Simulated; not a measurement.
# LiHPd: tests of the settings

This session on LiHPd sets out to sweep the occupation rule and width.

Method: DFT PBE, scalar-relativistic, plane waves, PAW.

### Step 1. The starting structure

The structure is tetragonal, space group P4/mmm (No. 123). Conventional cell: a = 2.779 Å, b = 2.779 Å, c = 3.904 Å, α = 90.00°, β = 90.00°, γ = 90.00°. Around Li (site symmetry 4/mmm) lie 2 H at 1.95 Å. H (site symmetry 4/mmm) is surrounded by 2 Li at 1.95 Å and 4 Pd at 1.97 Å. Pd (site symmetry 4/mmm) is surrounded by 4 H at 1.97 Å.

As a file:

```
CELL_PARAMETERS angstrom
2.77947 0.00000 0.00000
0.00000 2.77947 0.00000
0.00000 0.00000 3.90432
ATOMIC_POSITIONS crystal
Li 0.50000 0.50000 0.50000
H 0.50000 0.50000 0.00000
Pd 0.00000 0.00000 0.00000
```

Source of the structure: the Materials Project (structure only). It is taken as it stands there.

### Step 2. The base run, which the others are set against

Contents of input.yaml:

```yaml
crystal:
  lattice:
    - [2.7794667, 0.0, 0.0]
    - [0.0, 2.7794667, 0.0]
    - [0.0, 0.0, 3.90431543]
  atoms:
    - { symbol: Li, position: [0.5, 0.5, 0.5] }
    - { symbol: H, position: [0.5, 0.5, 0.0] }
    - { symbol: Pd, position: [0.0, 0.0, 0.0] }
basis:
  ecutwfc: 420
kpoints:
  mp_grid: { grid: [16, 16, 12] }
hamiltonian:
  xc: pbe
scf:
  occupations: { method: gaussian, width: 0.1 }
output:
  forces: true
  stress: true
  eigenvalues: true
  populations: true
```

It was run beforehand and gave: -2398.2056 eV/atom at zero smearing, pressure 2.24 GPa, largest force 0.000 eV/Å, no gap on the mesh, in 6 SCF cycles and 4.8 s.

### Step 3. Occupation rule and width: Gaussian 0.2 eV

Contents of input.yaml:

```yaml
crystal:
  lattice:
    - [2.7794667, 0.0, 0.0]
    - [0.0, 2.7794667, 0.0]
    - [0.0, 0.0, 3.90431543]
  atoms:
    - { symbol: Li, position: [0.5, 0.5, 0.5] }
    - { symbol: H, position: [0.5, 0.5, 0.0] }
    - { symbol: Pd, position: [0.0, 0.0, 0.0] }
basis:
  ecutwfc: 420
kpoints:
  mp_grid: { grid: [16, 16, 12] }
hamiltonian:
  xc: pbe
scf:
  occupations: { method: gaussian, width: 0.2 }
output:
  forces: true
  stress: true
  eigenvalues: true
```

### Step 4. Occupation rule and width set to Gaussian 0.3 eV

Changes to input.yaml since step 3:

```diff
@@ -16,3 +16,3 @@
 scf:
-  occupations: { method: gaussian, width: 0.2 }
+  occupations: { method: gaussian, width: 0.3 }
 output:
```

### Step 5. Occupation rule and width set to Fermi–Dirac 0.01 eV

Changes to input.yaml since step 4:

```diff
@@ -16,3 +16,3 @@
 scf:
-  occupations: { method: gaussian, width: 0.3 }
+  occupations: { method: fermi_dirac, width: 0.01 }
 output:
```

### Step 6. Occupation rule and width set to Fermi–Dirac 0.1 eV

Changes to input.yaml since step 5:

```diff
@@ -16,3 +16,3 @@
 scf:
-  occupations: { method: fermi_dirac, width: 0.01 }
+  occupations: { method: fermi_dirac, width: 0.1 }
 output:
```

### Step 7. Occupation rule and width set to Methfessel–Paxton 0.01 eV

Changes to input.yaml since step 6:

```diff
@@ -16,3 +16,3 @@
 scf:
-  occupations: { method: fermi_dirac, width: 0.1 }
+  occupations: { method: methfessel_paxton, width: 0.01 }
 output:
```

### Step 8. Occupation rule and width: Methfessel–Paxton 0.02 eV

Changes to input.yaml since step 7:

```diff
@@ -16,3 +16,3 @@
 scf:
-  occupations: { method: methfessel_paxton, width: 0.01 }
+  occupations: { method: methfessel_paxton, width: 0.02 }
 output:
```

### Step 9. Occupation rule and width set to Methfessel–Paxton 0.05 eV

Changes to input.yaml since step 8:

```diff
@@ -16,3 +16,3 @@
 scf:
-  occupations: { method: methfessel_paxton, width: 0.02 }
+  occupations: { method: methfessel_paxton, width: 0.05 }
 output:
```

### Step 10. Occupation rule and width: Methfessel–Paxton 0.3 eV

Changes to input.yaml since step 9:

```diff
@@ -16,3 +16,3 @@
 scf:
-  occupations: { method: methfessel_paxton, width: 0.05 }
+  occupations: { method: methfessel_paxton, width: 0.3 }
 output:
```

### Step 11. Occupation rule and width set to cold 0.02 eV

Changes to input.yaml since step 10:

```diff
@@ -16,3 +16,3 @@
 scf:
-  occupations: { method: methfessel_paxton, width: 0.3 }
+  occupations: { method: cold, width: 0.02 }
 output:
```

### Step 12. Occupation rule and width set to cold 0.05 eV

Changes to input.yaml since step 11:

```diff
@@ -16,3 +16,3 @@
 scf:
-  occupations: { method: cold, width: 0.02 }
+  occupations: { method: cold, width: 0.05 }
 output:
```

### Step 13. Occupation rule and width: cold 0.1 eV

Changes to input.yaml since step 12:

```diff
@@ -16,3 +16,3 @@
 scf:
-  occupations: { method: cold, width: 0.05 }
+  occupations: { method: cold, width: 0.1 }
 output:
```

### Step 14. Occupation rule and width: tetrahedron

Changes to input.yaml since step 13:

```diff
@@ -16,3 +16,3 @@
 scf:
-  occupations: { method: cold, width: 0.1 }
+  occupations: { method: tetrahedron }
 output:
```

(Steps that only read results are left out.)

What results come out of these runs, taken together? Wanted: largest energy shift, occupation rule and width.

**Answer**, as computed:

| quantity | value |
| --- | --- |
| largest energy shift, occupation rule and width | -0.11 meV/atom at Gaussian 0.3 |

In words: Smearing shifts the free energy by as much as 2.86 meV/atom (Gaussian 0.3); extrapolating to zero width leaves 0.11 at most. For the widths that shift F most, the extrapolation takes out most of the shift. In a metal, forces and stress under tetrahedra need not match the slope of their energy.

Timing: 13 of the runs behind this (PBE single point; inputs of 3 atoms) needed 3.4 to 4.9 s of wall time each (median 3.6 s), on 2 threads (processor not recorded). The program was a development build.
